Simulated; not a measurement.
# ScGaTe3: from a guess to a relaxed structure, part 2 of 3

Aim: relax a trial structure of ScGaTe3 and see where it ends.

DFT PBE, scalar-relativistic, plane waves, PAW.

**4. Spin check on a coarse mesh**

File input.yaml:

```yaml
crystal:
  lattice:
    - [4.0552206387, 0.0, 0.0]
    - [0.0, 4.0552206387, 0.0]
    - [0.0, 0.0, 8.5426348433]
  atoms:
    - { symbol: Sc, position: [0.0, 0.0, 0.5], spin: 1.0 }
    - { symbol: Ga, position: [0.5, 0.5, 0.5] }
    - { symbol: Te, position: [0.0, 0.0, 0.0] }
    - { symbol: Te, position: [0.5, 0.5, 0.1922718955] }
    - { symbol: Te, position: [0.5, 0.5, 0.8077281045] }
basis:
  ecutwfc: 420
kpoints:
  mp_grid: { grid: [4, 4, 2] }
hamiltonian:
  xc: pbe
scf:
  occupations: { method: gaussian, width: 0.1 }
  lower_state_search: "off"
output:
  forces: true
  stress: true
  eigenvalues: true
  populations: true
magnetization:
  spin_polarized: true
```

Started as:

```
dft run input.yaml --threads 1 --pin off --max-ram 2560MiB --backend cpu --events-out ev --progress --plain --runs-dir out
```

What it wrote, shortened:

```text
[...]
SCF converged after 18 iterations
Magnetization: 0.2969 μB (36.1485 up, 35.8515 down)
Absolute magnetization: 0.3259 μB (∫|ρ↑−ρ↓|, with the PAW one-centre terms)
Spin contamination: 0.0056 ħ² per cell (⟨S²⟩ above its minimum at these occupations)
[...]
        0.000000       0.024406       0.000000
        0.000000       0.000000       0.092779
  P = ⅓ Tr σ = 0.0472 GPa (0.472 kbar)
--- Band table (eV; the first three rows and the last of 24) ---
[...]
--- Löwdin populations: 5 sites ---
  site symbol       q [e]    m [muB]
     0     Sc     10.0138     0.1952
     1     Ga     13.9737     0.0610
     2     Te     16.0000    -0.0148
     3     Te     15.8657     0.0241
     4     Te     15.8657     0.0241
  spilling = 0.003905 (of n_electrons = 72.000000)
```

It took 44 s on 1 thread of Intel Xeon at 2.50GHz (Skylake/Cascade Lake), shared host; peak memory 0.51 GiB.

Site by site:

```
atom  moment in the atom's sphere (μB)  Löwdin electrons
 Sc1                              0.13             10.01
 Ga2                              0.02             13.97
 Te3                             -0.01             16.00
 Te4                              0.01             15.87
 Te5                              0.01             15.87
```

The Löwdin counts miss 0.28 of the 72 electrons, which the atomic orbitals do not span, so they are no charges.

The same cell is solved with trial moments on Sc. The largest site moment that stays is 0.13 μB and the cell's total 0.30 μB. The workflow keeps spin only above 0.25 μB on a site, so the next run goes without spin.

(Continued in part 3 of 3.)
